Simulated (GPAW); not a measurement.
The system is CdBr.

```
Cd Br
1.0
     0.00000    3.07239    3.07239
     3.07239    0.00000    3.07239
     3.07239    3.07239    0.00000
Cd Br
1 1
Direct
  0.00000 0.00000 0.00000
  0.50000 0.50000 0.50000
```

The cell was built by a generator and needn't be a form met in nature.

| Property | Result |
| --- | --- |
| Program | GPAW 26.7.0 |
| Task | relaxation of cell and atoms |
| Functional | revPBE |
| Potentials or basis | the program's PAW data sets (release 1.2.1) made for this functional |
| Cutoff | 600 eV |
| Basis | pw |
| k mesh | 8 × 8 × 8 |
| Occupations | fermi-dirac, width 0.05 eV |
| Spin | no spin polarisation |

At the start: pressure 2.5 GPa; volume 29.00 Å³/atom.

Question: Where does the relaxation end?

Answer: Over 4 steps the energy falls by 19.4 meV/atom and the volume is 31.79 Å³/atom (+9.6 %); space group Fm-3m (No. 225, to 0.05 Å).

Step by step:
| step | energy change (eV) | largest force (eV/Å) | pressure (GPa) | volume (Å³) |
| --- | --- | --- | --- | --- |
| 1 | 0.0000 | 0.0000 | 2.46 | 58.00 |
| 2 | -0.0079 | 0.0000 | 2.16 | 58.56 |
| 3 | -0.0383 | 0.0000 | 0.23 | 62.98 |
| 4 | -0.0387 | 0.0000 | 0.03 | 63.59 |

Final structure:
```cif
data_structure
_symmetry_space_group_name_H-M 'P 1'
_symmetry_Int_Tables_number 1
_cell_length_a 4.4802
_cell_length_b 4.4802
_cell_length_c 4.4802
_cell_angle_alpha 60.000
_cell_angle_beta 60.000
_cell_angle_gamma 60.000
_cell_volume 63.59
loop_
_atom_site_label
_atom_site_type_symbol
_atom_site_fract_x
_atom_site_fract_y
_atom_site_fract_z
_atom_site_occupancy
Cd1 Cd 0.00000 0.00000 0.00000 1
Br1 Br 0.50000 0.50000 0.50000 1
```

Caveat: the real-space grid changes only in steps as the cell moves; an odd number of electrons without spin polarisation forces a metal; a magnetic or distorted state may lie lower.

Cost: the revPBE cell relaxation behind this (2 atoms in its input) took 65 s of wall time on one thread of Arm Neoverse V2. The host was shared with other jobs, which can slow a run.
